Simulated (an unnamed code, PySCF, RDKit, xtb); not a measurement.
**Solving CHCuFLiSi, step by step**

Only the formula CHCuFLiSi is given. Aim: find the structure of lowest free energy at 1000 K, then its properties.

The funnel: GFN2-xTB relaxations, single points with a density functional, relaxations at B3LYP/6-31G*, harmonic vibrations, and a last energy at a higher level. All values are calculated.

5 further runs of the same task are left out: 1 for a known fault of the program, 4 set aside as unsound or not needed.

## (1) Possible bonding patterns

All bonding patterns within simple valence rules are listed by program: one Lewis structure each, at most two rings and one unusual centre or charged pair. O–O, O–halogen and N–halogen bonds and N–N–N chains are not drawn. 

c004 [Li]/[SiH]=[C](/F)[Cu]; c007 [Li]/[C](F)=[Si+]\[CuH-]; c023 [Li]/[C](F)=[Si+]/[CuH-]; c041 [Li][C@H]([Cu])[Si]F; c078 [Li]/[SiH]=[C+]/[Cu-][F]; c109 [Li][Si@H-]([Cu])=[C+]F; c128 [LiH-]/[Si+]=[C](/F)[Cu]; c134 [Li]/[Si](F)=[CH]\[Cu]; c149 [Li]/[C]([Cu])=[SiH]\F; c171 [F][Li-]/[C+]=[SiH]\[Cu]; c210 [Li]/[Si](F)=[CH]/[Cu]; c216 [Li]/[CH]=[Si+]\[Cu-][F]; c227 [Li][Si+]1[Cu-][C@@H]1F; c255 [Li]/[Si]([Cu])=C\F; c268 [Li][Si@-](=[CH+])(F)[Cu]; c275 [F][Li-]/[Si+]=[CH]\[Cu]; c302 [Li][C@H](F)[Si][Cu]; c306 F/C=[Si+]\[Li-][Cu]; c322 [Li]/[C](F)=[SiH]/[Cu]; c323 [Li]/[SiH]=[C](\F)[Cu]; c331 [Li][C@H]([Cu])[Si]F (triplet); c381 [F][Li-]/[C+]=[SiH]/[Cu]; c386 F[C@@H]1[Li-][Si+]1[Cu]; c400 F[Si@@H]1[Li-][C+]1[Cu]; c403 [Li]/[Si]([Cu])=C/F; c471 [Li][Si][C@H](F)[Cu]; c500 [Li][Cu-]/[Si+]=C\F; c510 [Li][Si][C@H](F)[Cu] (triplet); c532 [Li][Cu-]/[Si+]=C/F; c536 F[C+]1[Li-][Si@@H]1[Cu]; c543 [F][Li-]/[Si+]=[CH]/[Cu]; c545 [Li][Si@@H]1[Cu-][C+]1F; c585 [Li][C@](F)([SiH])[Cu] (triplet); c606 [Li][C@@H]1[Cu-][Si+]1F; c610 [Li]/[C]([Cu])=[SiH]/F; c623 [Li][C@](F)([SiH])[Cu]; c644 [Li][C@H](F)[Si][Cu] (triplet); c668 [Li][C+]=[Si@H-](F)[Cu]; c691 F[Si@]1([Cu])[Li-][CH+]1; c739 [Li][Cu-]/[C+]=[SiH]/F; and 15 more.

Candidates are built by distance geometry, with a force field where one applies, in up to four conformers (letters a to d). 10 starts with atoms placed at random are added, to find patterns that the rules miss.

## (2) Search with GFN2-xTB

All 65 starts are relaxed the same way. One of them, c398 (atoms placed at random), in full:

Input file start.xyz:

```xyz
6
c398
C      0.570860     0.033240     1.171110
Cu     1.836460     0.151320    -0.675950
F     -0.862400    -0.969000    -1.570580
Li     0.077580    -1.637320     1.281960
Si    -0.249790     1.084410    -0.517750
H     -0.697380    -0.218680    -0.870430
```

On the command line:

```sh
$ xtb start.xyz --gfn 2 --opt
```

The log of the run, cut to the lines that bear on the results:

```text
* xtb version 6.7.1
[...]
          :  # basis functions                  33          :
[...]
          :  # electrons                        28          :
[...]
          :  Hamiltonian                  GFN2-xTB          :
[...]
          :  net charge                          0          :
          :  unpaired electrons                  0          :
[...]
   *** convergence criteria satisfied after 17 iterations ***
[...]
   *** GEOMETRY OPTIMIZATION CONVERGED AFTER 67 ITERATIONS ***
[...]
   *** convergence criteria satisfied after 3 iterations ***
[...]
         ::                     SUMMARY                     ::
         :::::::::::::::::::::::::::::::::::::::::::::::::::::
         :: total energy             -13.252985914715 Eh    ::
         :: gradient norm              0.000396595184 Eh/a0 ::
         :: HOMO-LUMO gap              2.412964505185 eV    ::
         ::.................................................::
         :: SCC energy               -13.329867907612 Eh    ::
         :: -> isotropic ES            0.089012062594 Eh    ::
         :: -> anisotropic ES          0.001704564207 Eh    ::
         :: -> anisotropic XC         -0.021073996488 Eh    ::
         :: -> dispersion             -0.003484093470 Eh    ::
         :: repulsion energy           0.076881992897 Eh    ::
         :: add. restraining           0.000000000000 Eh    ::
         :: total charge               0.000000000000 e     ::
         :::::::::::::::::::::::::::::::::::::::::::::::::::::
[...]
        14        2.0000           -0.3154609              -8.5841 (HOMO)
        15                         -0.2267861              -6.1712 (LUMO)
[...]
     #   Z          covCN         q      C6AA      α(0)
     1   6 C        3.374    -0.371    34.183     9.130
     2  29 Cu       1.704     0.217   145.872    27.502
     3   9 F        0.604    -0.645    17.080     4.875
     4   3 Li       2.912     0.422     6.285     4.604
     5  14 Si       1.718     0.345   187.242    29.086
     6   1 H        0.925     0.031     2.565     2.505
[...]
     #   Z sym  total        # sym  WBO       # sym  WBO       # sym  WBO
 ---------------------------------------------------------------------------
     1   6 C    3.919 --     5 Si   2.008     6 H    0.941     2 Cu   0.863
     2  29 Cu   1.127 --     1 C    0.863     5 Si   0.142
     3   9 F    0.653 --     4 Li   0.625
     4   3 Li   1.054 --     3 F    0.625     5 Si   0.243
     5  14 Si   2.445 --     1 C    2.008     4 Li   0.243     2 Cu   0.142
     6   1 H    0.999 --     1 C    0.941
 ---------------------------------------------------------------------------
[...]
molecular dipole:
                 x           y           z       tot (Debye)
 q only:       -0.679       1.820      -0.984
   full:       -0.600       1.214      -1.655       5.436
molecular quadrupole (traceless):
[...]
          | TOTAL ENERGY              -13.252985914715 Eh   |
          | GRADIENT NORM               0.000396595184 Eh/α |
          | HOMO-LUMO GAP               2.412964505185 eV   |
           -------------------------------------------------
[...]
```

## (3) Distinct minima at GFN2-xTB

63 of the 65 relaxations converged; 23 ended on a minimum already found. 40 distinct structures remain, the lowest 22 here:

| label | start | SMILES after | spin | energy (kcal/mol) | note |
| --- | --- | --- | --- | --- | --- |
| c078a | drawn and random | [Li]1[F][Cu][CH][Si]1 ‡ | singlet | 0.0 | bonds changed |
| c268a | drawn | [Li]1[CH][Si][Cu][F]1 ‡ | singlet | 2.6 | bonds changed |
| c171a | drawn | [CH]1[Si][Cu]2[F][Li]12 ‡ | singlet | 2.6 | bonds changed |
| c206 | random and drawn | [F][Li]1[Si][CH][Cu]1 ‡ | singlet | 5.2 |  |
| c713 | random | [F][Li]1[Si][CH][Cu]1 ‡ | singlet | 5.5 |  |
| c584 | random | [F][Cu]1[Li]2[Si][CH]21 ‡ | singlet | 5.7 |  |
| c392 | random | [F]1[Li]2[CH]3[Si][Cu]123 ‡ | singlet | 6.0 |  |
| c007a | drawn | [CuH][Si][C]1[Li][F]1 ‡ | singlet | 7.0 | bonds changed |
| c471a | drawn | [F][Li][Si][CH][Cu] ‡ | singlet | 10.0 | bonds changed |
| c543a | drawn | [F][Li][Si][CH][Cu] ‡ | singlet | 10.0 |  |
| c381a | drawn | [F][Li]1[CH][Si]1[Cu] ‡ | singlet | 12.0 | bonds changed |
| c606a | drawn | [F][Si]1[Li]2[Cu][CH]21 ‡ | singlet | 25.3 | bonds changed |
| c481 | random | [F][C]12[Si][Li]1[CuH]2 ‡ | singlet | 25.5 |  |
| c836a | drawn and random | [F]1[Li]2[C]3[SiH][Cu]123 ‡ | singlet | 25.5 | bonds changed |
| c134a | drawn | [F][Si]1[Li][Cu][CH]1 ‡ | singlet | 27.3 | bonds changed |
| c955a | drawn | [Li]/[CH]=[Si](/F)[Cu] | singlet | 36.1 |  |
| c774a | drawn | [F][Li]1[SiH][C][Cu]1 ‡ | singlet | 36.2 | bonds changed |
| c781a | drawn | [F][SiH][C]1[Li][Cu]1 ‡ | singlet | 39.7 | bonds changed |
| c149a | drawn | [F][SiH][C]1[Li][Cu]1 ‡ | singlet | 39.8 | bonds changed |
| c668a | drawn | [F][SiH][C]1[Li][Cu]1 ‡ | singlet | 41.9 | bonds changed |
| c610a | drawn | [F][SiH][C]1[Li][Cu]1 ‡ | singlet | 42.0 | bonds changed |
| c794 | random | [F][SiH][C]1[Li][Cu]1 ‡ | singlet | 42.7 |  |

‡ marks the bonded skeleton alone, with all bonds drawn single: no Lewis structure was assigned that passes a check against the bond lengths.

GFN2-xTB has no spin polarisation, so it can't rank spin states and is rough for open shells.

## (4) Second filter: single points

A choice of the minima (the low ones first, few conformers of a pattern, up to a cap) and the lowest that fell apart get a single point at r2SCAN-D4/def2-SVP on the tight-binding geometry, and one at HF/STO-3G for comparison. The lowest singlets are also tried as triplets at the same geometry (label ending in t). The first, c078a:

Input file input.yaml:

```yaml
basis:
  gaussian: {orbitals: def2-SVP}
crystal:
  periodic: [false, false, false]
  atoms:
    - symbol: C
      position_ang: [-0.929200, 1.569473, -1.258715]
    - symbol: Cu
      position_ang: [-0.612814, -0.355092, -1.062693]
    - symbol: F
      position_ang: [-1.526908, -1.803196, -0.193393]
    - symbol: Li
      position_ang: [-2.827234, -0.895345, 0.461171]
    - symbol: Si
      position_ang: [-2.377657, 1.447248, -0.318514]
    - symbol: H
      position_ang: [-0.399633, 2.360886, -1.761110]
total_charge: 0
hamiltonian: {xc: {name: r2SCAN}, dispersion: d4}
scf: {lower_state_search: "off"}
```

On the command line:

```sh
$ dft run input.yaml --threads 2 --pin off --max-ram 4350MiB --events-out events.jsonl --progress --plain --runs-dir runs
```

The log of the run, cut to the lines that bear on the results:

```text
Warning: RAYON_NUM_THREADS=2 ignored (pool sized by the plan → 2); use --threads N
Functional definition: r2SCAN
  name "r2SCAN"
[...]
1080 factors; their error is unknown
[...]
mean field -56479.13391664 eV, -2075.5698885047 hartree, gradient 4.3e-6 eV, S^2 0.000000; 0 other end points of the search recorded, 0 dependent functions left out
reference -56479.13394911 eV, -2075.5698896979 hartree; 31, 31 occupied and 60, 60 virtual orbitals, 1080 factors
Total energy: -56479.16895437 eV, -2075.5711761175 hartree
Checks for a lower state left out: stability, starts, cluster_reference, orbital_swaps, neighbouring_geometries, increment
```

Run time: 3.6 s. Hardware: 2 threads of Intel Xeon at 2.50GHz (Skylake/Cascade Lake), shared host.

Relative energies in kcal/mol, each column from its lowest structure that stays in one piece:

| label | SMILES | spin | GFN2-xTB | HF/STO-3G | r2SCAN-D4/def2-SVP |
| --- | --- | --- | --- | --- | --- |
| c078a | [Li]1[F][Cu][CH][Si]1 ‡ | singlet | 0.0 | 0.0 | 0.0 |
| c392 | [F]1[Li]2[CH]3[Si][Cu]123 ‡ | singlet | 6.0 | 3.1 | 3.9 |
| c171a | [CH]1[Si][Cu]2[F][Li]12 ‡ | singlet | 2.6 | 42.5 | 9.1 |
| c268a | [Li]1[CH][Si][Cu][F]1 ‡ | singlet | 2.6 | 42.2 | 9.4 |
| c584 | [F][Cu]1[Li]2[Si][CH]21 ‡ | singlet | 5.7 | 48.4 | 26.0 |
| c078at | [Li]1[F][Cu][CH][Si]1 ‡ | triplet | – | – | 37.8 |
| c206 | [F][Li]1[Si][CH][Cu]1 ‡ | singlet | 5.2 | 7.2 | 40.8 |
| c713 | [F][Li]1[Si][CH][Cu]1 ‡ | singlet | 5.5 | 14.3 | 43.1 |
| c543a | [F][Li][Si][CH][Cu] ‡ | singlet | 10.0 | 34.1 | 45.8 |
| c471a | [F][Li][Si][CH][Cu] ‡ | singlet | 10.0 | 33.9 | 46.0 |
| c392t | [F]1[Li]2[CH]3[Si][Cu]123 ‡ | triplet | – | – | 46.4 |
| c171at | [CH]1[Si][Cu]2[F][Li]12 ‡ | triplet | – | – | 46.9 |
| c381a | [F][Li]1[CH][Si]1[Cu] ‡ | singlet | 12.0 | 81.1 | 49.6 |
| c007a | [CuH][Si][C]1[Li][F]1 ‡ | singlet | 7.0 | 85.3 | 97.6 |

‡ marks the bonded skeleton alone, with all bonds drawn single: no Lewis structure was assigned that passes a check against the bond lengths.

## (5) Third filter: density-functional geometries

4 candidates are relaxed at B3LYP/6-31G* (chosen among the lowest in one piece). The first, c078a:

Input file input.yaml:

```yaml
basis:
  gaussian:
    orbitals: 6-31G_st_-spherical.json
crystal:
  periodic: [false, false, false]
  atoms:
    - {symbol: C, position_ang: [-0.929200, 1.569473, -1.258715]}
    - {symbol: Cu, position_ang: [-0.612814, -0.355092, -1.062693]}
    - {symbol: F, position_ang: [-1.526908, -1.803196, -0.193393]}
    - {symbol: Li, position_ang: [-2.827234, -0.895345, 0.461171]}
    - {symbol: Si, position_ang: [-2.377657, 1.447248, -0.318514]}
    - {symbol: H, position_ang: [-0.399633, 2.360886, -1.761110]}
hamiltonian:
  xc: {name: B3LYP}
scf:
  lower_state_search: off
relax:
  f_tol: 0.003
```

The basis set 6-31G* is read from a file made from the Basis Set Exchange's data (not shown).

On the command line:

```sh
$ dft run input.yaml --threads 2 --pin off --max-ram 4350MiB --events-out events.jsonl --progress --plain --runs-dir runs
```

The log of the run, cut to the lines that bear on the results:

```text
Warning: RAYON_NUM_THREADS=2 ignored (pool sized by the plan → 2); use --threads N
[...]
Functional definition: B3LYP
  name "B3LYP"
[...]
999 factors; integrals over basis functions are off by at most 3.5e-4 eV
[...]
mean field -56487.14758607 eV, -2075.8643854241 hartree, gradient 8.2e-6 eV, S^2 0.000000; 0 other end points of the search recorded, 0 dependent functions left out
[...]
reference -56487.14782453 eV, -2075.8643941875 hartree; 31, 31 occupied and 65, 65 virtual orbitals, 999 factors
relax step   1: F+E_penalty+E_count = -56487.14758607 eV  Δ(F+E_penalty+E_count) = +0.000e0 eV  max|allowed force component| = 1.921e0 eV/Å  Δτ_max = 0.0000 Å  (18 SCF iters, accepted)
[...]
relax step   3: F+E_penalty+E_count = -56487.78506926 eV  Δ(F+E_penalty+E_count) = -1.729e-1 eV  max|allowed force component| = 8.821e-1 eV/Å  Δτ_max = 0.1798 Å  (23 SCF iters, accepted)
[...]
relax step   9: F+E_penalty+E_count = -56487.86002415 eV  Δ(F+E_penalty+E_count) = -9.714e-7 eV  max|allowed force component| = 1.203e-3 eV/Å  Δτ_max = 0.0002 Å  (13 SCF iters, accepted)
Total energy: -56487.86026440 eV, -2075.8905758700 hartree
Atom 0 at    -0.973596     1.645623    -1.248437 Å, force     0.000095     0.000899    -0.000238 eV/Å
Atom 1 at    -0.959737    -0.169852    -0.883555 Å, force    -0.000190    -0.001203     0.000362 eV/Å
Atom 2 at    -1.397758    -1.861988    -0.256293 Å, force     0.000202     0.000303    -0.000187 eV/Å
Atom 3 at    -2.715123    -1.038429     0.413117 Å, force     0.000099     0.000161    -0.000099 eV/Å
Atom 4 at    -2.395227     1.566068    -0.326994 Å, force    -0.000143     0.000051     0.000081 eV/Å
Atom 5 at    -0.232006     2.182553    -1.831092 Å, force    -0.000063    -0.000211     0.000080 eV/Å
Dipole moment:    -0.372841    -0.417576     0.323475 e Å
Checks for a lower state left out: stability, starts, cluster_reference, orbital_swaps, neighbouring_geometries, increment
```

It took 50 s on 2 threads of Intel Xeon at 2.50GHz (Skylake/Cascade Lake), shared host.

Energy change by step (eV): 0.0000, -0.4645, -0.6375, -0.6972, -0.7081, -0.7124, -0.7124, -0.7124, -0.7124.

After the run. Bond lengths: C1–Cu2 1.852 Å, Cu2–F3 1.857 Å, Cu2–Li4 2.349 Å, F3–Li4 1.692 Å, C1–Si5 1.696 Å, Cu2–Si5 2.320 Å, C1–H6 1.085 Å. Some angles: C1–Cu2–F3 163.4°, C1–Cu2–Li4 117.8°, C1–Cu2–Si5 46.3°, F3–Cu2–Li4 45.6°, F3–Cu2–Si5 117.0°, Li4–Cu2–Si5 71.5°, Cu2–C1–Si5 81.6°, Cu2–F3–Li4 82.7°, Cu2–Li4–F3 51.7°, C1–Si5–Cu2 52.1°.

## (6) After refinement

| label | spin | r2SCAN-D4/def2-SVP (kcal/mol) | B3LYP/6-31G*, relaxed (kcal/mol) | time | note |
| --- | --- | --- | --- | --- | --- |
| c078a | singlet | 0.0 | 0.0 | 50 s | rearranged to [CH]1[Si]2[Li]3[F][Cu]132 ‡ |
| c392 | singlet | 3.9 | 0.0 | 2.8 min | same minimum as c078a |
| c268a | singlet | 9.4 | 23.3 | 51 s | same minimum as c171a |
| c171a | singlet | 9.1 | 23.3 | 43 s |  |

‡ marks the bonded skeleton alone, with all bonds drawn single: no Lewis structure was assigned that passes a check against the bond lengths.

c078a: Bond lengths: C1–Cu2 1.852 Å, Cu2–F3 1.857 Å, Cu2–Li4 2.349 Å, F3–Li4 1.692 Å, C1–Si5 1.696 Å, Cu2–Si5 2.320 Å, C1–H6 1.085 Å. Some angles: C1–Cu2–F3 163.4°, C1–Cu2–Li4 117.8°, C1–Cu2–Si5 46.3°, F3–Cu2–Li4 45.6°, F3–Cu2–Si5 117.0°, Li4–Cu2–Si5 71.5°, Cu2–C1–Si5 81.6°, Cu2–F3–Li4 82.7°, Cu2–Li4–F3 51.7°, C1–Si5–Cu2 52.1°.

c392: Bond lengths: C1–Cu2 1.852 Å, Cu2–F3 1.857 Å, Cu2–Li4 2.349 Å, F3–Li4 1.692 Å, C1–Si5 1.696 Å, Cu2–Si5 2.320 Å, C1–H6 1.085 Å. Some angles: C1–Cu2–F3 163.4°, C1–Cu2–Li4 117.8°, C1–Cu2–Si5 46.3°, F3–Cu2–Li4 45.6°, F3–Cu2–Si5 117.1°, Li4–Cu2–Si5 71.5°, Cu2–C1–Si5 81.6°, Cu2–F3–Li4 82.7°, Cu2–Li4–F3 51.7°, C1–Si5–Cu2 52.1°.

c268a: Bond lengths: Cu2–F3 1.824 Å, C1–Li4 2.244 Å, Cu2–Li4 2.326 Å, F3–Li4 1.753 Å, C1–Si5 1.659 Å, Cu2–Si5 2.117 Å, C1–H6 1.083 Å. Some angles: Cu2–F3–Li4 81.1°, F3–Cu2–Li4 48.1°, F3–Cu2–Si5 123.7°, Li4–Cu2–Si5 75.6°, C1–Li4–Cu2 86.1°, C1–Li4–F3 136.9°, Cu2–Li4–F3 50.8°, Li4–C1–Si5 87.4°, C1–Si5–Cu2 110.9°, Li4–C1–H6 115.8°.

c171a: Bond lengths: Cu2–F3 1.824 Å, C1–Li4 2.244 Å, Cu2–Li4 2.326 Å, F3–Li4 1.753 Å, C1–Si5 1.659 Å, Cu2–Si5 2.118 Å, C1–H6 1.083 Å. Some angles: Cu2–F3–Li4 81.1°, F3–Cu2–Li4 48.1°, F3–Cu2–Si5 123.7°, Li4–Cu2–Si5 75.6°, C1–Li4–Cu2 86.1°, C1–Li4–F3 136.9°, Cu2–Li4–F3 50.8°, Li4–C1–Si5 87.4°, C1–Si5–Cu2 110.9°, Li4–C1–H6 115.7°.

## (7) Are they minima? Harmonic frequencies

The lowest few in one piece go on as finalists. Harmonic vibrations at B3LYP/6-31G* test each finalist and give the zero-point energy and the thermal terms. The first, c078a:

Input file input.yaml:

```yaml
basis:
  gaussian:
    orbitals: 6-31G_st_-spherical.json
crystal:
  periodic: [false, false, false]
  atoms:
    - {symbol: C, position_ang: [-0.973596, 1.645623, -1.248437]}
    - {symbol: Cu, position_ang: [-0.959737, -0.169852, -0.883555]}
    - {symbol: F, position_ang: [-1.397758, -1.861988, -0.256293]}
    - {symbol: Li, position_ang: [-2.715123, -1.038429, 0.413117]}
    - {symbol: Si, position_ang: [-2.395227, 1.566068, -0.326994]}
    - {symbol: H, position_ang: [-0.232006, 2.182553, -1.831092]}
hamiltonian:
  xc: {name: B3LYP}
scf:
  lower_state_search: off
phonons: {}
```

The basis set 6-31G* is read from a file made from the Basis Set Exchange's data (not shown).

On the command line:

```sh
$ dft run input.yaml --threads 2 --pin off --max-ram 4350MiB --events-out events.jsonl --progress --plain --runs-dir runs
```

The log of the run, cut to the lines that bear on the results:

```text
Warning: RAYON_NUM_THREADS=2 ignored (pool sized by the plan → 2); use --threads N
[... 2 set-up lines as earlier in the session ...]
[...]
998 factors; integrals over basis functions are off by at most 3.5e-4 eV
[...]
mean field -56487.86002250 eV, -2075.8905669803 hartree, gradient 1.4e-6 eV, S^2 0.000000; 0 other end points of the search recorded, 0 dependent functions left out
[...]
reference -56487.86026235 eV, -2075.8905757944 hartree; 31, 31 occupied and 65, 65 virtual orbitals, 998 factors
[...]
998 factors; integrals over basis functions are off by at most 3.5e-4 eV
mean field -56487.85989102 eV, -2075.8905621483 hartree, gradient 1.6e-6 eV, S^2 0.000000; 0 other end points of the search recorded, 0 dependent functions left out
[...]
reference -56487.86013086 eV, -2075.8905709622 hartree; 31, 31 occupied and 65, 65 virtual orbitals, 998 factors
[...]
reference -56487.86022738 eV, -2075.8905745094 hartree; 31, 31 occupied and 65, 65 virtual orbitals, 998 factors
Total energy: -56487.86026235 eV, -2075.8905757944 hartree
Atom 0 at    -0.973596     1.645623    -1.248437 Å, force     0.000063     0.000838    -0.000202 eV/Å
Atom 1 at    -0.959737    -0.169852    -0.883555 Å, force    -0.000252    -0.000813     0.000318 eV/Å
Atom 2 at    -1.397758    -1.861988    -0.256293 Å, force     0.000285    -0.000232    -0.000126 eV/Å
Atom 3 at    -2.715123    -1.038429     0.413117 Å, force     0.000070     0.000312    -0.000114 eV/Å
Atom 4 at    -2.395227     1.566068    -0.326994 Å, force    -0.000133     0.000095     0.000066 eV/Å
Atom 5 at    -0.232006     2.182553    -1.831092 Å, force    -0.000033    -0.000199     0.000057 eV/Å
Dipole moment:    -0.372839    -0.417577     0.323475 e Å
Vibrations: 27.66 157.79 166.24 264.27 364.62 469.37 570.37 647.17 709.61 853.72 1030.04 3230.88 cm⁻¹, zero-point energy 0.526420 eV
Checks for a lower state left out: stability, starts, cluster_reference, orbital_swaps, neighbouring_geometries, increment
```

Run time: 2.4 min. Hardware: 2 threads of Intel Xeon at 2.50GHz (Skylake/Cascade Lake), shared host.

## (8) Thermal terms of the finalists

At 1000 K and 1 atm, ideal gas, rigid rotor and harmonic oscillator:

| label | SMILES | spin | point group | lowest mode (cm⁻¹) | zero-point (kcal/mol) | G − E (kcal/mol) |
| --- | --- | --- | --- | --- | --- | --- |
| c078a | [CH]1[Si]2[Li]3[F][Cu]132 ‡ | singlet | Cs | 28 | 12.1 | -79.0 |
| c171a | [CH]1[Si][Cu]2[F][Li]12 ‡ | singlet | Cs | 90 | 11.8 | -77.9 |

‡ marks the bonded skeleton alone, with all bonds drawn single: no Lewis structure was assigned that passes a check against the bond lengths.

## (9) The final energy

Single points at CCSD(T)/def2-TZVP on the refined geometries decide the order.

c078a, CCSD(T)/def2-TZVP:

Input file input.yaml:

```yaml
crystal:
  periodic: [false, false, false]
  atoms:
    - symbol: C
      position_ang: [-0.973596, 1.645623, -1.248437]
    - symbol: Cu
      position_ang: [-0.959737, -0.169852, -0.883555]
    - symbol: F
      position_ang: [-1.397758, -1.861988, -0.256293]
    - symbol: Li
      position_ang: [-2.715123, -1.038429, 0.413117]
    - symbol: Si
      position_ang: [-2.395227, 1.566068, -0.326994]
    - symbol: H
      position_ang: [-0.232006, 2.182553, -1.831092]
basis:
  gaussian:
    orbitals: def2-TZVP
correlation:
  method: ccsd_t
  frozen_orbitals: {Cu: 5, H: 0, C: 1, Li: 0, F: 1, Si: 5}
```

On the command line:

```sh
$ dft run input.yaml --threads 2 --pin off --max-ram 4350MiB --events-out events.jsonl --progress --plain --runs-dir runs
```

The log of the run, cut to the lines that bear on the results:

```text
Warning: RAYON_NUM_THREADS=2 ignored (pool sized by the plan → 2); use --threads N
Functional definition: HF
  name "HF"
[...]
1294 factors; integrals over basis functions are off by at most 8.2e-4 eV
[...]
mean field -56416.38287098 eV, -2073.2638301106 hartree, gradient 2.6e-6 eV, S^2 0.000000; 2 other end points of the search recorded, 0 dependent functions left out; unrestricted orbitals would lower it
[...]
12 core orbitals not correlated, not the lowest: weight in the atoms' cores, before any rotation towards them, 1.000 or more for the frozen orbitals, at most 0.000 for the correlated occupied ones
reference -56416.38287098 eV, -2073.2638301106 hartree; 19, 19 occupied and 133, 133 virtual orbitals, 1294 factors
second order -35.82474879 eV of doubles, -0.00000000 eV of singles
cycle   1  -29.81860756 eV  change     6.0e0 eV  update   3.1e-1
[...]
cycle  17  -32.59697100 eV  change   -4.0e-6 eV  update   8.1e-6
perturbative correction -1.37713199 eV, -0.0506086670 hartree
Total energy: -56450.35697396 eV, -2074.5123553669 hartree
```

Run time: 1.9 min. Hardware: 2 threads of Intel Xeon at 2.50GHz (Skylake/Cascade Lake), shared host; peak memory 1.6 GiB.

(Continued in part 2 of 2.)
